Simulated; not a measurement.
# BaMg2Pb2: one candidate structure, part 2 of 3

Aim: relax BaMg2Pb2 from this start, LiCu2P2 type (I4/mmm, No. 139), and see where it ends.

DFT PBE, scalar-relativistic, plane waves, PAW. The steps go on from the part before.

## Step 3: A loose first relaxation

input.yaml reads:

```yaml
crystal:
  lattice:
    - [-2.4848230599, 2.4848230599, 6.1049807621]
    - [2.4848230599, -2.4848230599, 6.1049807621]
    - [2.4848230599, 2.4848230599, -6.1049807621]
  atoms:
    - { symbol: Ba, position: [0.0, 0.0, 0.0] }
    - { symbol: Mg, position: [0.75, 0.25, 0.5] }
    - { symbol: Mg, position: [0.25, 0.75, 0.5] }
    - { symbol: Pb, position: [0.388, 0.388, 0.0] }
    - { symbol: Pb, position: [0.612, 0.612, 0.0] }
basis:
  ecutwfc: 420
kpoints:
  mp_grid: { grid: [6, 6, 6] }
hamiltonian:
  xc: pbe
scf:
  occupations: { method: gaussian, width: 0.1 }
  lower_state_search: "off"
output:
  forces: true
  stress: true
  eigenvalues: true
relax:
  adjacent_minimum: "off"
  f_tol: 0.04
  max_steps: 70
  cell: { stress_tol: 0.4 }
```

Command:

```sh
> dft run input.yaml --threads 1 --pin off --max-ram 2560MiB --backend cpu --events-out ev --progress --plain --runs-dir out
```

Standard output:

```text
Warning: RAYON_NUM_THREADS=1 ignored (pool sized by the plan → 1); use --threads N
basis.fft_grid_basis auto: the FFT boxes are laid along the combinations [[1, 0, 1], [0, 1, 1], [0, 0, 1]] of the cell's own vectors, 4.970, 4.970 and 7.044 Å long. The dense box has 36×36×48 points. Along the cell's own vectors, as sized, it would have 48×48×48, 1.78 times as many. Of the 16 symmetry operations that the crystal satisfies within crystal.symmetry.tolerance (time reversal apart; of a slab, those that keep its plane) the dense box along the cell's own vectors carries 16, and the one as laid loses 12 of those. basis.fft_grid_basis: typed keeps the cell's own vectors: state it where this run's energies or levels are differenced outside the engine with another run's, or held beside a run that keeps those vectors.
Engine: dft, x86_64-unknown-linux-gnu
Pseudopotentials: kind: paw
Pseudopotential: Ba, paw, valence charge 10, recommended cutoff 420 eV (normal), Ba.paw
Pseudopotential: Mg, paw, valence charge 10, recommended cutoff 420 eV (normal), Mg.paw
Pseudopotential: Pb, paw, valence charge 14, recommended cutoff 420 eV (normal), Pb.paw
Functional definition: PBE
  parameter kappa = 0.804
  parameter beta = 0.06672455060314922
  exchange = pbe_x(kappa = kappa, mu = beta*pi^2/3)
  correlation = pbe_c(beta = beta)
Crystal: 5 atoms, lattice volume = 150.777 Å³
Basis set: ecut = 420 eV, 2961 PW (Γ), FFT grids on a1+a3, a2+a3, a3, exchange–correlation on 72×72×96 points (8 copies of the dense FFT grid, shifted against one another)
Bands: 35, of which v1, the nominal top of the filled ones, is band 29 counted from 1 (28 counted from 0)
Symmetry: 16 space group operations
Space group: I4/mmm (ITA 139), of the structure as read, at distance tolerance 5.3e-5 Å
k-points: 30 of 216
Non-local potential: Ba, projectors of the file, l = 0: 3, l = 1: 2, l = 2: 2, l = 3: 2
Non-local potential: Mg, projectors of the file, l = 0: 3, l = 1: 2, l = 2: 1
Non-local potential: Pb, projectors of the file, l = 0: 2, l = 1: 2, l = 2: 2, l = 3: 2
PAW form: soft (Blöchl's): semilocal exchange-correlation on the pseudo side does not see the compensation charge
PAW one-centre angular grid: Ba, 194 points (default); XC on 64 Gauss nodes
PAW one-centre angular grid: Mg, 110 points (default); XC on 64 Gauss nodes
PAW one-centre angular grid: Pb, 590 points (default); XC on 64 Gauss nodes
Initial density: superposition of atomic densities (neutral atoms: chi_scale 0, normalization atom), corrected by the library's trained network
Initial wavefunctions: pseudopotential atomic-orbital guess
Functional: x = pbe(κ = 0.804, μ = 0.2195149727645171), c = pbe(β = 0.06672455060314922)
SCF iter   1: F=—  HF=-33611.503661 eV  |F-HF|=—  |Δ(HF+E_count)|=         —  Δρ=1.01e-3  dr2=5.75e-3  ethr=1.77e-3  ⟨swp⟩=10.0  Hψ=5766  notcnv=0
preconditioner: auto → Kerker (q_TF=auto, 2.327 Å⁻¹)  [metal: Δε(μ)=0.025 eV  Ē_g=13.972 eV  σ=0.100 eV  W_gap=0.14  n_scr=32 (ndim 8)  ℏωp=19.1 eV  f_vac=0.000  D(μ)=2.02/eV (n_scr^D=10)]
SCF iter   2: F=—  HF=-33611.503517 eV  |F-HF|=—  |Δ(HF+E_count)|=   1.43e-4  Δρ=6.23e-4  dr2=2.36e-3  ethr=9.91e-6  ⟨swp⟩=2.0  Hψ=2096  notcnv=0
SCF iter   3: F=—  HF=-33611.503184 eV  |F-HF|=—  |Δ(HF+E_count)|=   3.34e-4  Δρ=1.62e-4  dr2=1.68e-4  ethr=4.08e-6  ⟨swp⟩=2.0  Hψ=1239  notcnv=0
SCF iter   4: F=—  HF=-33611.503157 eV  |F-HF|=—  |Δ(HF+E_count)|=   2.62e-5  Δρ=5.76e-5  dr2=8.89e-6  ethr=2.90e-7  ⟨swp⟩=2.1  Hψ=1576  notcnv=0
SCF iter   5: F=—  HF=-33611.503160 eV  |F-HF|=—  |Δ(HF+E_count)|=   3.09e-6  Δρ=1.76e-5  dr2=6.02e-7  ethr=1.53e-8  ⟨swp⟩=2.0  Hψ=1829  notcnv=0
SCF iter   6: F=-33611.503160 eV  HF=-33611.503160 eV  |F-HF|=2.33e-8  |Δ(HF+E_count)|=   1.01e-8  Δρ=5.61e-6  dr2=6.20e-8  ethr=1.72e-10  ⟨swp⟩=10.9  Hψ=6310  notcnv=0
SCF 1 converged in 6 iterations: F = -33611.503160 eV  dr2 = 6.20e-8
relax step   1: F+E_penalty+E_count = -33611.50316047 eV  Δ(F+E_penalty+E_count) = +0.000e0 eV  max|allowed force component| = 1.997e0 eV/Å  Δτ_max = 0.0000 Å  P = +2.663 GPa  Ω = 150.777 Å³  (6 SCF iters, dr2 threshold 1.00e-7 eV, accepted)
Crystal: 5 atoms, lattice volume = 158.175 Å³
Basis set: ecut = 420 eV, 3081 PW (Γ), FFT grids on a1+a3, a2+a3, a3, exchange–correlation on 72×72×96 points (8 copies of the dense FFT grid, shifted against one another)
Initial density: handed on by an earlier stage of this run
Initial wavefunctions: those handed on with the density
iter 1 solved again at ethr=3.38e-4 eV; its pass at ethr=3.10e-3 eV (dr2=1.96e-1 eV) is discarded
SCF iter   1: F=—  HF=-33611.831614 eV  |F-HF|=—  |Δ(HF+E_count)|=         —  Δρ=1.00e-2  dr2=2.05e-1  ethr=3.38e-4  ⟨swp⟩=1.6  Hψ=6174  notcnv=0
preconditioner: auto → Kerker (q_TF=auto, 2.308 Å⁻¹)  [metal: Δε(μ)=0.030 eV  Ē_g=13.902 eV  σ=0.100 eV  W_gap=0.17  n_scr=32 (ndim 8)  ℏωp=18.7 eV  f_vac=0.000  D(μ)=2.13/eV (n_scr^D=10)]
SCF iter   2: F=—  HF=-33611.793657 eV  |F-HF|=—  |Δ(HF+E_count)|=   3.80e-2  Δρ=5.90e-3  dr2=7.66e-2  ethr=3.38e-4  ⟨swp⟩=1.4  Hψ=1064  notcnv=0
SCF iter   3: F=—  HF=-33611.772987 eV  |F-HF|=—  |Δ(HF+E_count)|=   2.07e-2  Δρ=9.31e-4  dr2=2.54e-3  ethr=1.32e-4  ⟨swp⟩=2.1  Hψ=1961  notcnv=0
SCF iter   4: F=—  HF=-33611.772532 eV  |F-HF|=—  |Δ(HF+E_count)|=   4.55e-4  Δρ=3.35e-4  dr2=5.19e-4  ethr=4.37e-6  ⟨swp⟩=2.0  Hψ=1831  notcnv=0
SCF iter   5: F=—  HF=-33611.772377 eV  |F-HF|=—  |Δ(HF+E_count)|=   1.55e-4  Δρ=9.44e-5  dr2=2.62e-5  ethr=8.95e-7  ⟨swp⟩=2.0  Hψ=1793  notcnv=0
SCF iter   6: F=—  HF=-33611.772375 eV  |F-HF|=—  |Δ(HF+E_count)|=   2.54e-6  Δρ=3.13e-5  dr2=2.35e-6  ethr=4.52e-8  ⟨swp⟩=2.0  Hψ=1877  notcnv=0
SCF iter   7: F=-33611.772374 eV  HF=-33611.772375 eV  |F-HF|=9.71e-8  |Δ(HF+E_count)|=   3.15e-7  Δρ=1.10e-5  dr2=3.50e-7  ethr=8.62e-10  ⟨swp⟩=9.3  Hψ=6136  notcnv=0
SCF 2 converged in 7 iterations: F = -33611.772374 eV  dr2 = 3.50e-7
relax step   2: F+E_penalty+E_count = -33611.77237448 eV  Δ(F+E_penalty+E_count) = -2.692e-1 eV  max|allowed force component| = 5.774e-1 eV/Å  Δτ_max = 0.1943 Å  P = +0.517 GPa  Ω = 158.175 Å³  energy of the carried Pulay correction = -4.403e-4 eV  (7 SCF iters, dr2 threshold 5.00e-7 eV, accepted)
Crystal: 5 atoms, lattice volume = 158.671 Å³
Basis set: ecut = 420 eV, 3129 PW (Γ), FFT grids on a1+a3, a2+a3, a3, exchange–correlation on 72×72×96 points (8 copies of the dense FFT grid, shifted against one another)
iter 1 solved again at ethr=1.37e-5 eV; its pass at ethr=3.10e-3 eV (dr2=7.96e-3 eV) is discarded
SCF iter   1: F=—  HF=-33611.819241 eV  |F-HF|=—  |Δ(HF+E_count)|=         —  Δρ=2.30e-3  dr2=9.15e-3  ethr=1.37e-5  ⟨swp⟩=2.4  Hψ=5489  notcnv=0
preconditioner: auto → Kerker (q_TF=auto, 2.307 Å⁻¹)  [metal: Δε(μ)=0.005 eV  Ē_g=13.815 eV  σ=0.100 eV  W_gap=0.03  n_scr=32 (ndim 8)  ℏωp=18.6 eV  f_vac=0.000  D(μ)=2.40/eV (n_scr^D=10)]
SCF iter   2: F=—  HF=-33611.817396 eV  |F-HF|=—  |Δ(HF+E_count)|=   1.85e-3  Δρ=1.30e-3  dr2=2.87e-3  ethr=1.37e-5  ⟨swp⟩=2.1  Hψ=1663  notcnv=0
SCF iter   3: F=—  HF=-33611.816592 eV  |F-HF|=—  |Δ(HF+E_count)|=   8.04e-4  Δρ=1.40e-4  dr2=3.86e-5  ethr=4.95e-6  ⟨swp⟩=2.0  Hψ=1774  notcnv=0
SCF iter   4: F=—  HF=-33611.816596 eV  |F-HF|=—  |Δ(HF+E_count)|=   4.32e-6  Δρ=4.29e-5  dr2=5.60e-6  ethr=6.65e-8  ⟨swp⟩=2.1  Hψ=1922  notcnv=0
SCF iter   5: F=—  HF=-33611.816595 eV  |F-HF|=—  |Δ(HF+E_count)|=   9.80e-7  Δρ=1.70e-5  dr2=8.98e-7  ethr=9.65e-9  ⟨swp⟩=2.3  Hψ=1921  notcnv=0
SCF iter   6: F=-33611.816595 eV  HF=-33611.816595 eV  |F-HF|=1.65e-8  |Δ(HF+E_count)|=   2.46e-7  Δρ=4.75e-6  dr2=5.91e-8  ethr=8.62e-10  ⟨swp⟩=8.0  Hψ=5621  notcnv=0
SCF 3 converged in 6 iterations: F = -33611.816595 eV  dr2 = 5.91e-8
relax step   3: F+E_penalty+E_count = -33611.81659482 eV  Δ(F+E_penalty+E_count) = -4.422e-2 eV  max|allowed force component| = 2.787e-1 eV/Å  Δτ_max = 0.0479 Å  P = +0.258 GPa  Ω = 158.671 Å³  energy of the carried Pulay correction = -4.691e-4 eV  (6 SCF iters, dr2 threshold 5.00e-7 eV, accepted)
Crystal: 5 atoms, lattice volume = 158.942 Å³
Basis set: ecut = 420 eV, 3097 PW (Γ), FFT grids on a1+a3, a2+a3, a3, exchange–correlation on 72×72×96 points (8 copies of the dense FFT grid, shifted against one another)
iter 1 solved again at ethr=1.67e-5 eV; its pass at ethr=3.10e-3 eV (dr2=9.70e-3 eV) is discarded
SCF iter   1: F=—  HF=-33611.837544 eV  |F-HF|=—  |Δ(HF+E_count)|=         —  Δρ=2.54e-3  dr2=1.06e-2  ethr=1.67e-5  ⟨swp⟩=2.0  Hψ=6288  notcnv=0
preconditioner: auto → Kerker (q_TF=auto, 2.306 Å⁻¹)  [metal: Δε(μ)=0.032 eV  Ē_g=13.806 eV  σ=0.100 eV  W_gap=0.18  n_scr=32 (ndim 8)  ℏωp=18.6 eV  f_vac=0.000  D(μ)=2.74/eV (n_scr^D=10)]
SCF iter   2: F=—  HF=-33611.835511 eV  |F-HF|=—  |Δ(HF+E_count)|=   2.03e-3  Δρ=1.50e-3  dr2=4.00e-3  ethr=1.67e-5  ⟨swp⟩=1.2  Hψ=1065  notcnv=0
SCF iter   3: F=—  HF=-33611.834684 eV  |F-HF|=—  |Δ(HF+E_count)|=   8.27e-4  Δρ=2.95e-4  dr2=2.40e-4  ethr=6.90e-6  ⟨swp⟩=2.0  Hψ=1722  notcnv=0
SCF iter   4: F=—  HF=-33611.834645 eV  |F-HF|=—  |Δ(HF+E_count)|=   3.83e-5  Δρ=1.24e-4  dr2=4.91e-5  ethr=4.15e-7  ⟨swp⟩=2.0  Hψ=1791  notcnv=0
SCF iter   5: F=—  HF=-33611.834634 eV  |F-HF|=—  |Δ(HF+E_count)|=   1.14e-5  Δρ=5.26e-5  dr2=1.00e-5  ethr=8.46e-8  ⟨swp⟩=2.2  Hψ=1815  notcnv=0
SCF iter   6: F=—  HF=-33611.834631 eV  |F-HF|=—  |Δ(HF+E_count)|=   2.79e-6  Δρ=1.61e-5  dr2=8.82e-7  ethr=1.73e-8  ⟨swp⟩=2.0  Hψ=1799  notcnv=0
SCF iter   7: F=-33611.834631 eV  HF=-33611.834631 eV  |F-HF|=1.26e-7  |Δ(HF+E_count)|=   2.72e-7  Δρ=6.43e-6  dr2=1.68e-7  ethr=8.62e-10  ⟨swp⟩=8.3  Hψ=5768  notcnv=0
SCF 4 converged in 7 iterations: F = -33611.834631 eV  dr2 = 1.68e-7
relax step   4: F+E_penalty+E_count = -33611.83463065 eV  Δ(F+E_penalty+E_count) = -1.804e-2 eV  max|allowed force component| = 5.091e-2 eV/Å  Δτ_max = 0.0538 Å  P = +0.133 GPa  Ω = 158.942 Å³  energy of the carried Pulay correction = -4.848e-4 eV  (7 SCF iters, dr2 threshold 5.00e-7 eV, accepted)
Crystal: 5 atoms, lattice volume = 159.376 Å³
Basis set: ecut = 420 eV, 3113 PW (Γ), FFT grids on a1+a3, a2+a3, a3, exchange–correlation on 72×72×96 points (8 copies of the dense FFT grid, shifted against one another)
iter 1 solved again at ethr=5.71e-7 eV; its pass at ethr=3.10e-3 eV (dr2=3.31e-4 eV) is discarded
SCF iter   1: F=—  HF=-33611.838477 eV  |F-HF|=—  |Δ(HF+E_count)|=         —  Δρ=4.40e-4  dr2=2.96e-4  ethr=5.71e-7  ⟨swp⟩=3.0  Hψ=6800  notcnv=0
preconditioner: auto → Kerker (q_TF=auto, 2.305 Å⁻¹)  [metal: Δε(μ)=0.026 eV  Ē_g=13.815 eV  σ=0.100 eV  W_gap=0.15  n_scr=32 (ndim 8)  ℏωp=18.6 eV  f_vac=0.000  D(μ)=2.75/eV (n_scr^D=10)]
SCF iter   2: F=—  HF=-33611.838448 eV  |F-HF|=—  |Δ(HF+E_count)|=   2.96e-5  Δρ=2.78e-4  dr2=1.35e-4  ethr=5.11e-7  ⟨swp⟩=1.1  Hψ=1054  notcnv=0
SCF iter   3: F=—  HF=-33611.838442 eV  |F-HF|=—  |Δ(HF+E_count)|=   5.21e-6  Δρ=4.24e-5  dr2=3.73e-6  ethr=2.33e-7  ⟨swp⟩=2.1  Hψ=1765  notcnv=0
SCF iter   4: F=—  HF=-33611.838443 eV  |F-HF|=—  |Δ(HF+E_count)|=   3.84e-7  Δρ=1.31e-5  dr2=5.18e-7  ethr=8.62e-10  ⟨swp⟩=9.4  Hψ=6353  notcnv=0
SCF iter   5: F=-33611.838443 eV  HF=-33611.838443 eV  |F-HF|=2.02e-9  |Δ(HF+E_count)|=   6.07e-8  Δρ=3.35e-6  dr2=3.66e-8  ethr=8.62e-10  ⟨swp⟩=4.9  Hψ=3861  notcnv=0
SCF 5 converged in 5 iterations: F = -33611.838443 eV  dr2 = 3.66e-8
relax step   5: F+E_penalty+E_count = -33611.83844287 eV  Δ(F+E_penalty+E_count) = -3.812e-3 eV  max|allowed force component| = 4.515e-2 eV/Å  Δτ_max = 0.0059 Å  P = +0.044 GPa  Ω = 159.376 Å³  energy of the carried Pulay correction = -5.099e-4 eV  (5 SCF iters, dr2 threshold 5.00e-7 eV, accepted)
Crystal: 5 atoms, lattice volume = 159.598 Å³
Basis set: ecut = 420 eV, 3131 PW (Γ), FFT grids on a1+a3, a2+a3, a3, exchange–correlation on 72×72×96 points (8 copies of the dense FFT grid, shifted against one another)
iter 1 solved again at ethr=1.21e-6 eV; its pass at ethr=3.10e-3 eV (dr2=7.03e-4 eV) is discarded
SCF iter   1: F=—  HF=-33611.840787 eV  |F-HF|=—  |Δ(HF+E_count)|=         —  Δρ=6.27e-4  dr2=6.99e-4  ethr=1.21e-6  ⟨swp⟩=3.1  Hψ=7010  notcnv=0
preconditioner: auto → Kerker (q_TF=auto, 2.305 Å⁻¹)  [metal: Δε(μ)=0.035 eV  Ē_g=13.793 eV  σ=0.100 eV  W_gap=0.19  n_scr=32 (ndim 8)  ℏωp=18.6 eV  f_vac=0.000  D(μ)=2.60/eV (n_scr^D=10)]
SCF iter   2: F=—  HF=-33611.840738 eV  |F-HF|=—  |Δ(HF+E_count)|=   4.91e-5  Δρ=4.00e-4  dr2=3.30e-4  ethr=1.21e-6  ⟨swp⟩=1.1  Hψ=1053  notcnv=0
SCF iter   3: F=—  HF=-33611.840703 eV  |F-HF|=—  |Δ(HF+E_count)|=   3.47e-5  Δρ=6.07e-5  dr2=5.94e-6  ethr=5.69e-7  ⟨swp⟩=2.0  Hψ=1590  notcnv=0
SCF iter   4: F=—  HF=-33611.840695 eV  |F-HF|=—  |Δ(HF+E_count)|=   8.00e-6  Δρ=1.67e-5  dr2=1.03e-6  ethr=1.02e-8  ⟨swp⟩=2.1  Hψ=1904  notcnv=0
SCF iter   5: F=-33611.840695 eV  HF=-33611.840695 eV  |F-HF|=1.77e-8  |Δ(HF+E_count)|=   1.04e-7  Δρ=4.29e-6  dr2=6.38e-8  ethr=2.20e-10  ⟨swp⟩=6.3  Hψ=6315  notcnv=0
SCF 6 converged in 5 iterations: F = -33611.840695 eV  dr2 = 6.38e-8
relax step   6: F+E_penalty+E_count = -33611.84069515 eV  Δ(F+E_penalty+E_count) = -2.252e-3 eV  max|allowed force component| = 2.019e-2 eV/Å  Δτ_max = 0.0053 Å  P = -0.003 GPa  Ω = 159.598 Å³  energy of the carried Pulay correction = -5.227e-4 eV  (5 SCF iters, dr2 threshold 1.27e-7 eV, accepted)
Basis set: ecut = 420 eV, 3131 PW (Γ), FFT grids on a1+a3, a2+a3, a3, exchange–correlation on 72×72×100 points (8 copies of the dense FFT grid, shifted against one another)
Initial wavefunctions: pseudopotential atomic-orbital guess (no wavefunctions were taken with the density)
iter 1 solved again at ethr=9.64e-8 eV; its pass at ethr=3.10e-3 eV (dr2=5.59e-5 eV) is discarded
SCF iter   1: F=—  HF=-33611.841263 eV  |F-HF|=—  |Δ(HF+E_count)|=         —  Δρ=6.11e-5  dr2=7.23e-7  ethr=9.64e-8  ⟨swp⟩=3.6  Hψ=8811  notcnv=0
preconditioner: auto → Kerker (q_TF=auto, 2.305 Å⁻¹)  [metal: Δε(μ)=0.034 eV  Ē_g=13.796 eV  σ=0.100 eV  W_gap=0.19  n_scr=32 (ndim 8)  ℏωp=18.6 eV  f_vac=0.000  D(μ)=2.62/eV (n_scr^D=10)]
SCF iter   2: F=—  HF=-33611.841292 eV  |F-HF|=—  |Δ(HF+E_count)|=   2.92e-5  Δρ=3.16e-5  dr2=2.04e-7  ethr=1.25e-9  ⟨swp⟩=2.1  Hψ=1910  notcnv=0
SCF iter   3: F=—  HF=-33611.841300 eV  |F-HF|=—  |Δ(HF+E_count)|=   7.59e-6  Δρ=3.50e-6  dr2=1.45e-8  ethr=3.52e-10  ⟨swp⟩=2.0  Hψ=1667  notcnv=0
SCF iter   4: F=-33611.841300 eV  HF=-33611.841300 eV  |F-HF|=4.15e-10  |Δ(HF+E_count)|=   3.99e-8  Δρ=7.36e-7  dr2=2.24e-9  ethr=5.52e-12  ⟨swp⟩=8.3  Hψ=5756  notcnv=0
SCF 7 converged in 4 iterations: F = -33611.841300 eV  dr2 = 2.24e-9
relax step   7: F+E_penalty+E_count = -33611.84129978 eV  Δ(F+E_penalty+E_count) = -6.046e-4 eV  max|allowed force component| = 2.007e-2 eV/Å  Δτ_max = 0.0000 Å  P = -0.000 GPa  Ω = 159.598 Å³  stress off target by 1.84e-2 GPa  SCF on the basis re-selected at this cell (its energy is not comparable with the rows above)  (4 SCF iters)
basis re-selected at this cell: Δ(F+E_penalty+E_count) = -6.046e-4 eV, ΔP = +0.003 GPa vs the last step (what re-selecting the basis moved, of the pressure what is left beyond the Pulay correction that the steps carried, after the strain that the cell walked since its last selection, with what the two solves' SCF thresholds leave and, on support functions, any second-order correction that the steps lacked; it is no measure of the basis error at this ecutwfc). The dense FFT grid was sized anew with the basis: this SCF ran on 36×36×50 points, the steps before it on 36×36×48, so part of this shift can come from that change (see relax.cell in the input reference). This SCF's stress stands 1.84e-2 GPa from its target on what of the cell is left free (relax.cell.stress_tol is 4.00e-1 GPa) and its largest allowed force component is 2.01e-2 eV/Å (relax.f_tol is 4.00e-2 eV/Å): within both
SCF converged after 4 iterations
Free energy (F): -33611.841300 eV
Harris-Foulkes:  -33611.841300 eV  (|F-HF|=4.15e-10)
Internal energy: -33611.828221 eV  (E = F + TS)
E sigma→0 (E₀):  -33611.834761 eV
Entropy (-TS):   -0.013078 eV (-2.616 meV/atom)
Fermi energy:    8.060858 eV
--- Per-component energies (eV) ---
  E_band       = -880.480968
  E_kinetic    = 900.475699
  E_local      = -6204.899309  (includes V_loc(G=0)·N_el)
  E_nonlocal   = 946.642196
  E_hartree    = 2361.775287
  E_xc         = -665.367902
  E_vxc        = -473.137325  (∫ρ·V_xc dr)
  E_paw        = -26628.382667  (= ΣΔE_a)
  E_vpaw       = -773.112948  (= ΣTr[D̂ρ^β])
  E_aug_tail   = 0.000091  (compensation charges beyond the density's cutoff)
  E_ewald      = -4322.071616
  E_smearing   = -0.013078  (= −TS)
  E_closure    = 0.000000  (closes the sum)
  Σ components = -33611.841300   (vs F -33611.841300, Δ=0.00e0)
--- Forces (eV/Å), atoms counted from 1 ---
  atom   1  Ba     0.00000000    -0.00000000     0.00000000
  atom   2  Mg     0.00000000    -0.00000000     0.00000000
  atom   3  Mg     0.00000000     0.00000000     0.00000000
  atom   4  Pb     0.00000000     0.00000000    -0.02006731
  atom   5  Pb     0.00000000    -0.00000000     0.02006731
  max |Σ_I F_I| component: 6.94e-18 eV/Å
--- Stress (GPa, compression-positive) ---
        0.009076       0.000000       0.000000
        0.000000       0.009076      -0.000000
       -0.000000      -0.000000      -0.018355
  P = ⅓ Tr σ = -0.0001 GPa (-0.001 kbar)
--- Band table (eV; the first three rows and the last of 30) ---
  k-point 0: bands = ["-68.2829", "-68.2824", "-35.0409", "-35.0409", "-35.0353", "-35.0353", "-35.0336", "-35.0325", "-20.3979", "-8.7461", "-8.6423", "-8.6423", "-8.5457", "-8.5343", "-8.5265", "-8.5265", "-8.5245", "-8.5047", "-8.4380", "-5.6401", "-5.5537", "-5.5537", "-1.6123", "0.3380", "3.9819", "6.8755", "6.8755", "8.0142", "8.0142", "8.5243", "9.1667", "9.1973", "9.4154", "11.0769", "11.5881"]
  k-point 1: bands = ["-68.2828", "-68.2824", "-35.0410", "-35.0393", "-35.0368", "-35.0351", "-35.0334", "-35.0326", "-20.3957", "-8.7453", "-8.6435", "-8.6430", "-8.5415", "-8.5311", "-8.5288", "-8.5262", "-8.5248", "-8.5071", "-8.4340", "-5.6292", "-5.6010", "-5.5778", "-1.3705", "0.3046", "4.1505", "5.9612", "6.6550", "6.7522", "7.1330", "9.7037", "9.8881", "10.1495", "10.6710", "10.9405", "11.3123"]
  k-point 2: bands = ["-68.2827", "-68.2826", "-35.0413", "-35.0399", "-35.0363", "-35.0349", "-35.0332", "-35.0329", "-20.3915", "-8.7437", "-8.6518", "-8.6459", "-8.5327", "-8.5313", "-8.5297", "-8.5209", "-8.5187", "-8.5146", "-8.4272", "-5.6505", "-5.6269", "-5.6047", "-0.9982", "0.2949", "4.2442", "4.9950", "6.2084", "6.5030", "6.5439", "8.8584", "9.3904", "9.8383", "11.1395", "11.1817", "11.4906"]
  k-point 29: bands = ["-68.2829", "-68.2824", "-35.0409", "-35.0409", "-35.0353", "-35.0353", "-35.0336", "-35.0325", "-20.3978", "-8.7486", "-8.6506", "-8.6506", "-8.5505", "-8.5295", "-8.5206", "-8.5175", "-8.5175", "-8.5086", "-8.4331", "-5.6566", "-5.5547", "-5.5547", "-1.0903", "-0.6033", "6.5889", "6.6498", "6.7689", "6.7689", "8.0460", "8.3051", "8.3566", "8.3566", "10.8795", "11.1310", "11.2913"]
--- Relaxed structure (6 steps of the walk, 6 accepted, 1 SCFs on fresh bases) ---
  F+E_penalty+E_count = -33611.84129978 eV   max|allowed force component| = 2.007e-2 eV/Å   (the final SCF, on the basis selected at the relaxed cell)
  cell:  # Å, volume = 159.5978 Å³
    - [-2.455543600072327, 2.455543600072327, 6.61716031088771]
    - [2.455543600072327, -2.455543600072327, 6.61716031088771]
    - [2.455543600072327, 2.455543600072327, -6.61716031088771]
  atoms:
    - { symbol: Ba, position: [1.903797528928925e-18, 1.903797528928925e-18, 1.8165874182362263e-35] }
    - { symbol: Mg, position: [0.7499999999999999, 0.24999999999999997, 0.49999999999999994] }
    - { symbol: Mg, position: [0.24999999999999997, 0.7499999999999999, 0.49999999999999994] }
    - { symbol: Pb, position: [0.38131931201518715, 0.38131931201518715, -3.8892899924607313e-35] }
    - { symbol: Pb, position: [0.6186806879848127, 0.6186806879848127, 1.0216737897559528e-35] }
```

Run time: 45 s. Hardware: 1 thread of Intel Xeon Platinum 8488C (Sapphire Rapids), shared host; peak memory 0.57 GiB.

Step by step:

```
step  E - E(step 1) (eV/cell)  largest force component (eV/Å)  pressure (GPa)  volume (Å³)
   1                   0.0000                          1.9974            2.66       150.78
   2                  -0.2692                          0.5774            0.52       158.17
   3                  -0.3134                          0.2787            0.26       158.67
   4                  -0.3315                          0.0509            0.13       158.94
   5                  -0.3353                          0.0451            0.04       159.38
   6                  -0.3375                          0.0202            0.00       159.60
   7                  -0.3381                          0.0201            0.00       159.60
```

Step 1 is the start. Step 7 repeats the geometry before it on a plane-wave basis chosen anew for that cell, so its energy need not be comparable with the rows above.

Lengths and angles in the start's conventional setting:

|  | before | after | change |
| --- | --- | --- | --- |
| a (Å) | 4.970 | 4.911 | -1.2 % |
| b (Å) | 4.970 | 4.911 | -1.2 % |
| c (Å) | 12.210 | 13.234 | +8.4 % |
| volume (Å³/atom) | 30.16 | 31.92 | +5.9 % |
| shortest distance (Å) | 2.735 | 3.008 | +10.0 % |
| space group (0.01 Å) | I4/mmm | I4/mmm | same |

The run keeps the 16 symmetry operations of the start, so it could not have lowered the symmetry.

[end of part 2 of 3]
